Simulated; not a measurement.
# K2Bi2B2O (element-swapped structure): how the settings move a single-point run

How sensitive is a single-point run of K2Bi2B2O (element-swapped structure) to its settings? A reference run comes first, then four runs with altered input.

Program: an electronic-structure code. Level of theory: reference: DFT PBE, plane waves, PAW, scalar-relativistic, no spin polarisation. These are calculated values, not measurements.

## Step 1: The structure to begin with

It takes space group P6/mmm (No. 191, hexagonal). Conventional cell: a = 5.519 Å, b = 5.519 Å, c = 7.441 Å, α = 90.00°, β = 90.00°, γ = 120.00°. Around B (site symmetry 6mm) lie 1 O at 1.64 Å. Around O (site symmetry 6/mmm) lie 2 B at 1.64 Å. K (site symmetry -6m2) is surrounded by 3 K at 3.19 Å and 3 O at 3.19 Å and 6 B at 3.58 Å. Bi (site symmetry -6m2) is surrounded by 3 Bi at 3.19 Å.

As a file:

```
CELL_PARAMETERS angstrom
2.75971 4.77995 0.00000
-2.75971 4.77995 0.00000
0.00000 0.00000 7.44092
ATOMIC_POSITIONS crystal
B 0.00000 0.00000 0.28000
B 0.00000 0.00000 0.72000
O 0.00000 0.00000 0.50000
K 0.33330 0.33340 0.50000
K 0.66670 0.66660 0.50000
Bi 0.33330 0.33340 0.00000
Bi 0.66670 0.66660 0.00000
```

## Step 2: Reference

Input file input.yaml:

```yaml
crystal:
  lattice:
    - [2.759708, 4.779952, 0.0]
    - [-2.759708, 4.779952, 0.0]
    - [0.0, 0.0, 7.440918]
  atoms:
    - { symbol: B, position: [0.0, 0.0, 0.28] }
    - { symbol: B, position: [0.0, 0.0, 0.72] }
    - { symbol: O, position: [0.0, 0.0, 0.5] }
    - { symbol: K, position: [0.3333, 0.3334, 0.5] }
    - { symbol: K, position: [0.6667, 0.6666, 0.5] }
    - { symbol: Bi, position: [0.3333, 0.3334, 0.0] }
    - { symbol: Bi, position: [0.6667, 0.6666, 0.0] }
  symmetry: { tolerance: 0.0003 }
kpoints:
  mp_grid: { grid: [4, 4, 3], shift: [0, 0, 0] }
magnetization:
  spin_polarized: false
scf:
  occupations: { method: fermi_dirac }
hamiltonian:
  pseudopotentials: { kind: paw }
  xc: pbe
basis:
  ecutwfc: 420
output:
  forces: true
  stress: true
  eigenvalues: true
```

Command:

```console
> dft run input.yaml --threads 1 --pin off --max-ram 2560MiB --backend cpu --events-out ev --progress --plain --runs-dir out
```

Log, shortened:

```text
Warning: the atoms were moved onto the symmetric positions of the space group found under crystal.symmetry.tolerance 3.0e-4 (fractional; no operation is sought that the atoms, as they stand in a round, miss by more than twice it, and no atom is moved by as much as it), and the run uses [...]
Warning: RAYON_NUM_THREADS=1 ignored (pool sized by the plan → 1); use --threads N
[...]
Pseudopotentials: kind: paw
Pseudopotential: B, paw, valence charge 3, recommended cutoff 420 eV (normal), B.paw
Pseudopotential: O, paw, valence charge 6, recommended cutoff 420 eV (normal), O.paw
Pseudopotential: K, paw, valence charge 9, recommended cutoff 420 eV (normal), K.paw
Pseudopotential: Bi, paw, valence charge 15, recommended cutoff 420 eV (normal), Bi.paw
Functional definition: PBE
[...]
Crystal: 7 atoms, lattice volume = 196.310 Å³
Basis set: ecut = 420 eV, 3871 PW (Γ), exchange–correlation on 80×80×100 points (8 copies of the dense FFT grid, shifted against one another)
Bands: 37, of which v1, the nominal top of the filled ones, is band 30 counted from 1 (29 counted from 0)
Symmetry: 24 space group operations
Space group: P6/mmm (ITA 191), of the structure as read, at distance tolerance 1.7e-3 Å
k-points: 8 of 48
[...]
SCF iter   1: F=—  HF=-28742.332405 eV  |F-HF|=—  |Δ(HF+E_count)|=         —  Δρ=3.53e-3  dr2=4.05e-2  ethr=1.77e-3  ⟨swp⟩=8.4  Hψ=1323  notcnv=0
[...]
SCF iter   9: F=-28742.329275 eV  HF=-28742.329275 eV  |F-HF|=3.28e-9  |Δ(HF+E_count)|=   6.39e-8  Δρ=2.27e-6  dr2=2.24e-8  ethr=1.67e-10  ⟨swp⟩=7.1  Hψ=1314  notcnv=0
[...]
SCF converged after 9 iterations
Free energy (F): -28742.329275 eV
[...]
E sigma→0 (E₀):  -28742.249655 eV
Entropy (-TS):   -0.159238 eV (-22.748 meV/atom)
Fermi energy:    6.122749 eV
[...]
--- Forces (eV/Å), atoms counted from 1 ---
  atom   1  B      0.00000000    -0.00000000     2.55084013
  atom   2  B      0.00000000     0.00000000    -2.55084013
  atom   3  O      0.00000000     0.00000000     0.00000000
  atom   4  K     -0.00000000    -0.00000000     0.00000000
  atom   5  K     -0.00000000     0.00000000     0.00000000
  atom   6  Bi    -0.00000000     0.00000000     0.00000000
  atom   7  Bi    -0.00000000     0.00000000     0.00000000
[...]
--- Stress (GPa, compression-positive) ---
       -0.726980      -0.000000       0.000000
        0.000000      -0.726980       0.000000
        0.000000       0.000000     -10.788651
  P = ⅓ Tr σ = -4.0809 GPa (-40.809 kbar)
--- Band table (eV; the first three rows and the last of 8) ---
[...]
```

Run time: 4 s. Hardware: 1 thread of Arm Neoverse V1, shared host; peak memory 0.42 GiB.

## Step 3: Changing settings: starting moments, spin_polarized true, lower_state_search off

Input file input.yaml:

```yaml
crystal:
  lattice:
    - [2.759708, 4.779952, 0.0]
    - [-2.759708, 4.779952, 0.0]
    - [0.0, 0.0, 7.440918]
  atoms:
    - { symbol: B, position: [0.0, 0.0, 0.28], spin: 1.0 }
    - { symbol: B, position: [0.0, 0.0, 0.72], spin: 1.0 }
    - { symbol: O, position: [0.0, 0.0, 0.5], spin: 2.0 }
    - { symbol: K, position: [0.3333, 0.3334, 0.5], spin: 2.0 }
    - { symbol: K, position: [0.6667, 0.6666, 0.5], spin: 3.0 }
    - { symbol: Bi, position: [0.3333, 0.3334, 0.0], spin: 1.0 }
    - { symbol: Bi, position: [0.6667, 0.6666, 0.0], spin: 1.0 }
  symmetry: { tolerance: 0.0003 }
kpoints:
  mp_grid: { grid: [4, 4, 3], shift: [0, 0, 0] }
magnetization:
  spin_polarized: true
scf:
  occupations: { method: fermi_dirac }
  lower_state_search: "off"
hamiltonian:
  pseudopotentials: { kind: paw }
  xc: pbe
basis:
  ecutwfc: 420
output:
  forces: true
  stress: true
  eigenvalues: true
  write_density: true
  write_potential: true
  elf: true
  volumetric_format: npy
```

Command:

```console
> dft run input.yaml --threads 1 --pin off --max-ram 2560MiB --backend cpu --events-out ev --progress --plain --runs-dir out
```

Log, shortened:

```text
Warning: the atoms were moved onto the symmetric positions of the space group found under crystal.symmetry.tolerance 3.0e-4 (fractional; no operation is sought that the atoms, as they stand in a round, miss by more than twice it, and no atom is moved by as much as it), and the run uses [...]
Warning: RAYON_NUM_THREADS=1 ignored (pool sized by the plan → 1); use --threads N
[...]
[... 6 set-up lines as earlier in the session ...]
[...]
Crystal: 7 atoms, lattice volume = 196.310 Å³
Basis set: ecut = 420 eV, 3871 PW (Γ), exchange–correlation on 80×80×100 points (8 copies of the dense FFT grid, shifted against one another)
Bands: 43, of which v1, the nominal top of the filled ones, is band 30 counted from 1 (29 counted from 0)
Symmetry: 12 space group operations
[...]
WARN: the starting moments were not kept: the SCF closed with an absolute magnetisation of 7.2e-5 μB, where they sum to 11 μB in size (7 sites). That is at most 0.1 of that sum. Measured as dr2_m measures the in/out step, that magnetisation stands 3.0e-10 eV from none, at or under the [...]
SCF converged after 20 iterations
Magnetization: -0.0000 μB (30.0000 up, 30.0000 down)
Absolute magnetization: 0.0001 μB (∫|ρ↑−ρ↓|, with the PAW one-centre terms)
Spin contamination: 0.0000 ħ² per cell (⟨S²⟩ above its minimum at these occupations)
[...]
Free energy (F): -28742.329275 eV
[...]
E sigma→0 (E₀):  -28742.249655 eV
Entropy (-TS):   -0.159240 eV (-22.749 meV/atom)
Fermi energy:    6.122748 eV
[...]
--- Forces (eV/Å), atoms counted from 1 ---
  atom   1  B      0.00000000     0.00000000     2.55081165
  atom   2  B      0.00000000     0.00000000    -2.55081165
  atom   3  O      0.00000000    -0.00000000     0.00000000
  atom   4  K      0.00000000    -0.00000000     0.00000000
  atom   5  K      0.00000000     0.00000000     0.00000000
  atom   6  Bi     0.00000000     0.00000000     0.00000000
  atom   7  Bi    -0.00000000     0.00000000     0.00000000
[...]
--- Stress (GPa, compression-positive) ---
       -0.727062       0.000000       0.000000
        0.000000      -0.727062       0.000000
        0.000000       0.000000     -10.788552
  P = ⅓ Tr σ = -4.0809 GPa (-40.809 kbar)
--- Band table (eV; the first three rows and the last of 16) ---
[...]
```

Run time: 29 s. Hardware: 1 thread of Arm Neoverse V1, shared host; peak memory 0.45 GiB.

With the changed spin polarisation and search for lower states the energy stays within 0.5 meV/atom: no moment survives, so both runs end on the same non-magnetic state.

## Step 4: Changed: mp_grid.grid [2, 2, 2], occupations.method methfessel_paxton, occupations.width 0.2, xc pbesol

Changes to input.yaml since step 2:

```diff
@@ -15,3 +15,3 @@
 kpoints:
-  mp_grid: { grid: [4, 4, 3], shift: [0, 0, 0] }
+  mp_grid: { grid: [2, 2, 2], shift: [0, 0, 0] }
 magnetization:
@@ -19,6 +19,6 @@
 scf:
-  occupations: { method: fermi_dirac }
+  occupations: { method: methfessel_paxton, width: 0.2 }
 hamiltonian:
   pseudopotentials: { kind: paw }
-  xc: pbe
+  xc: pbesol
 basis:
```

Command:

```console
> dft run input.yaml --threads 1 --pin off --max-ram 2560MiB --backend cpu --events-out ev --progress --plain --runs-dir out
```

Log, shortened:

```text
Warning: the atoms were moved onto the symmetric positions of the space group found under crystal.symmetry.tolerance 3.0e-4 (fractional; no operation is sought that the atoms, as they stand in a round, miss by more than twice it, and no atom is moved by as much as it), and the run uses [...]
Warning: RAYON_NUM_THREADS=1 ignored (pool sized by the plan → 1); use --threads N
[...]
[... 5 set-up lines as earlier in the session ...]
Functional definition: PBEsol
[...]
Crystal: 7 atoms, lattice volume = 196.310 Å³
Basis set: ecut = 420 eV, 3871 PW (Γ), exchange–correlation on 80×80×100 points (8 copies of the dense FFT grid, shifted against one another)
[...]
Free energy (F): -28375.750182 eV
[...]
E sigma→0 (E₀):  -28375.739064 eV
Entropy (-TS):   -0.044475 eV (-6.354 meV/atom)
Fermi energy:    5.887180 eV
Step filling:    the computed levels leave a gap of 0.0953 eV = 0.5 smearing widths at the electron count; against every level under it full and every level over it empty, smearing changes F+E_penalty+E_count by -13.363 meV and its σ→0 estimate by -2.244 meV
[...]
--- Forces (eV/Å), atoms counted from 1 ---
  atom   1  B      0.00000000    -0.00000000     2.77378982
  atom   2  B      0.00000000    -0.00000000    -2.77378982
  atom   3  O      0.00000000    -0.00000000     0.00000000
  atom   4  K     -0.00000000    -0.00000000     0.00000000
  atom   5  K     -0.00000000     0.00000000     0.00000000
  atom   6  Bi     0.00000000    -0.00000000     0.00000000
  atom   7  Bi     0.00000000     0.00000000     0.00000000
[...]
--- Stress (GPa, compression-positive) ---
       -2.852679      -0.000000       0.000000
        0.000000      -2.852679       0.000000
        0.000000       0.000000     -11.819746
  P = ⅓ Tr σ = -5.8417 GPa (-58.417 kbar)
--- Band table (eV) ---
[...]
```

Wall time 2.3 s (1 thread of Arm Neoverse V1, shared host); peak memory 0.4 GiB.

Total energies don't compare across a change of functional; the pressure goes from -4.1 to -5.8 GPa and the largest force goes from 2.55 to 2.77 eV/Å. The k-point mesh and smearing changed too. Cost: 8 SCF cycles against 9, 2.3 s against 4 s.

## Step 5: Changing settings: mp_grid.grid [5, 5, 4], dr2_threshold 1.0e-08

Changes to input.yaml since step 2:

```diff
@@ -15,3 +15,3 @@
 kpoints:
-  mp_grid: { grid: [4, 4, 3], shift: [0, 0, 0] }
+  mp_grid: { grid: [5, 5, 4], shift: [0, 0, 0] }
 magnetization:
@@ -20,2 +20,3 @@
   occupations: { method: fermi_dirac }
+  convergence: { dr2_threshold: 1.0e-08 }
 hamiltonian:
@@ -29 +30,5 @@
   eigenvalues: true
+  write_density: true
+  write_potential: true
+  elf: true
+  volumetric_format: npy
```

Command:

```console
> dft run input.yaml --threads 1 --pin off --max-ram 2560MiB --backend cpu --events-out ev --progress --plain --runs-dir out
```

Log, shortened:

```text
Warning: the atoms were moved onto the symmetric positions of the space group found under crystal.symmetry.tolerance 3.0e-4 (fractional; no operation is sought that the atoms, as they stand in a round, miss by more than twice it, and no atom is moved by as much as it), and the run uses [...]
Warning: output.stress: scf.convergence.dr2_threshold = 1e-8 eV is looser than the 7e-10 eV advised for a printed stress (1e-10 eV for each atom of the cell: 7). What an SCF threshold leaves in a stress goes as its square root, and in the free energy as the threshold itself, and one [...]
Warning: RAYON_NUM_THREADS=1 ignored (pool sized by the plan → 1); use --threads N
[...]
[... 6 set-up lines as earlier in the session ...]
[...]
Crystal: 7 atoms, lattice volume = 196.310 Å³
[...]
[... 2 set-up lines as earlier in the session ...]
k-points: 15 of 100
[...]
SCF iter   1: F=—  HF=-28742.371475 eV  |F-HF|=—  |Δ(HF+E_count)|=         —  Δρ=3.63e-3  dr2=3.97e-2  ethr=1.77e-3  ⟨swp⟩=8.4  Hψ=2538  notcnv=0
[...]
SCF iter  10: F=-28742.367677 eV  HF=-28742.367677 eV  |F-HF|=1.47e-9  |Δ(HF+E_count)|=   8.89e-9  Δρ=8.46e-7  dr2=2.98e-9  ethr=1.67e-11  ⟨swp⟩=9.8  Hψ=3661  notcnv=0
[...]
SCF converged after 10 iterations
Free energy (F): -28742.367677 eV
[...]
E sigma→0 (E₀):  -28742.314241 eV
Entropy (-TS):   -0.106873 eV (-15.268 meV/atom)
Fermi energy:    6.071432 eV
[...]
--- Forces (eV/Å), atoms counted from 1 ---
  atom   1  B      0.00000000    -0.00000000     2.53682293
  atom   2  B      0.00000000     0.00000000    -2.53682293
  atom   3  O      0.00000000     0.00000000     0.00000000
  atom   4  K     -0.00000000    -0.00000000     0.00000000
  atom   5  K     -0.00000000     0.00000000     0.00000000
  atom   6  Bi    -0.00000000     0.00000000     0.00000000
  atom   7  Bi    -0.00000000    -0.00000000     0.00000000
[...]
--- Stress (GPa, compression-positive) ---
       -0.765479       0.000000       0.000000
       -0.000000      -0.765479       0.000000
        0.000000       0.000000     -10.555127
  P = ⅓ Tr σ = -4.0287 GPa (-40.287 kbar)
--- Band table (eV; the first three rows and the last of 15) ---
[...]
```

It took 8.4 s on 1 thread of Arm Neoverse V1, shared host; peak memory 0.45 GiB.

Changing the k-point mesh and convergence setting moves the energy by -5.5 meV/atom. Sampling errors of the energy have no fixed sign. Of the settings changed, the mesh is the one that moves energies this far.

## Step 6: Changing settings: dispersion d3bjatm

Changes to input.yaml since step 2:

```diff
@@ -23,2 +23,3 @@
   xc: pbe
+  dispersion: d3bjatm
 basis:
```

Command:

```console
> dft run input.yaml --threads 1 --pin off --max-ram 2560MiB --backend cpu --events-out ev --progress --plain --runs-dir out
```

Log, shortened:

```text
Warning: the atoms were moved onto the symmetric positions of the space group found under crystal.symmetry.tolerance 3.0e-4 (fractional; no operation is sought that the atoms, as they stand in a round, miss by more than twice it, and no atom is moved by as much as it), and the run uses [...]
Warning: RAYON_NUM_THREADS=1 ignored (pool sized by the plan → 1); use --threads N
[...]
[... 6 set-up lines as earlier in the session ...]
[...]
Crystal: 7 atoms, lattice volume = 196.310 Å³
Basis set: ecut = 420 eV, 3871 PW (Γ), exchange–correlation on 80×80×100 points (8 copies of the dense FFT grid, shifted against one another)
Bands: 37, of which v1, the nominal top of the filled ones, is band 30 counted from 1 (29 counted from 0)
[... 1 set-up line as earlier in the session ...]
[...]
SCF iter   9: F=-28743.760456 eV  HF=-28743.760456 eV  |F-HF|=3.28e-9  |Δ(HF+E_count)|=   6.39e-8  Δρ=2.27e-6  dr2=2.24e-8  ethr=1.67e-10  ⟨swp⟩=7.1  Hψ=1314  notcnv=0
WARN: dispersion: an atom stands within reach of a switch of its C6 between two reference coordination numbers of its element: through that C6 alone, e_disp changes by 0.025 eV or more while the distances to its neighbours run over a stretch of 0.05 Å that contains this geometry (sites [...]
SCF converged after 9 iterations
Free energy (F): -28743.760456 eV
[...]
E sigma→0 (E₀):  -28743.680837 eV
Entropy (-TS):   -0.159238 eV (-22.748 meV/atom)
Fermi energy:    6.122749 eV
[...]
--- Forces (eV/Å), atoms counted from 1 ---
  atom   1  B      0.00000000     0.00000000     2.37998766
  atom   2  B      0.00000000     0.00000000    -2.37998766
  atom   3  O      0.00000000     0.00000000     0.00000000
  atom   4  K      0.00000000     0.00000000     0.00000000
  atom   5  K      0.00000000     0.00000000     0.00000000
  atom   6  Bi    -0.00000000     0.00000000     0.00000000
  atom   7  Bi    -0.00000000     0.00000000     0.00000000
[...]
--- Stress (GPa, compression-positive) ---
       -1.269430      -0.000000       0.000000
        0.000000      -1.269430       0.000000
        0.000000       0.000000     -11.443846
  P = ⅓ Tr σ = -4.6609 GPa (-46.609 kbar)
--- Band table (eV; the first three rows and the last of 8) ---
[...]
```

Wall time 4 s (1 thread of Arm Neoverse V1, shared host); peak memory 0.42 GiB.

The energy moves by -204.5 meV/atom, nearly all of it the dispersion term itself (-204.5 meV/atom); that offset belongs to the model and is no gain or loss of stability; the pressure goes from -4.1 to -4.7 GPa and the largest force goes from 2.55 to 2.38 eV/Å.

## Step 7: Comparison

```csv
run,ending,energy change,pressure (GPa),gap (eV),force (eV/Å),cycles,time
reference,converged,0,-4.1,0.00,2.55,9,4 s
"1: starting moments, spin_polarized true, lower_state_search off",converged,0.0 meV/atom,-4.1,0.00,2.55,20,29 s
"2: mp_grid.grid [2, 2, 2], occupations.method methfessel_paxton, occupations.width 0.2, xc pbesol",converged,not comparable,-5.8,0.00,2.77,8,2.3 s
"3: mp_grid.grid [5, 5, 4], dr2_threshold 1.0e-08",converged,-5.5 meV/atom,-4.0,0.00,2.54,10,8.4 s
4: dispersion d3bjatm,converged,-204.5 meV/atom (offset of the dispersion model),-4.7,0.00,2.38,9,4 s
```

Times don't compare one to one where runs were asked for different outputs or read a saved state (see the inputs); cycles may leave out searches for a lower state.

Residual by cycle in the longest SCF loop of each run; runs are numbered as in the table. The quantity is the density residual dr2, in eV.

```csv
cycle,reference,run 1,run 2,run 3,run 4
1,0.0405,27.2,0.101,0.0397,0.0405
3,0.00337,1.3,6.4e-4,0.00345,0.00337
4,9.9e-4,0.162,1.1e-4,0.00101,9.9e-4
6,1.8e-5,0.0196,1.0e-6,1.6e-5,1.8e-5
8,1.5e-7,0.00609,1.2e-8,1.7e-7,1.5e-7
10,-,0.00142,-,3.0e-9,-
11,-,2.2e-4,-,-,-
13,-,8.6e-6,-,-,-
15,-,3.3e-6,-,-,-
17,-,1.4e-7,-,-,-
18,-,6.2e-8,-,-,-
20,-,4.5e-10,-,-,-
```

What this shows: Of the converged runs whose energies compare with the reference's, «mp_grid.grid [5, 5, 4], dr2_threshold 1.0e-08» moves the energy most (-5.5 meV/atom).

Caveats on the reference run: its mesh is coarse for a cell with so small a gap or none; the cell is far from equilibrium (-4 GPa, forces up to 2.6 eV/Å), so its values aren't those of the relaxed material; the structure is made up and not relaxed.
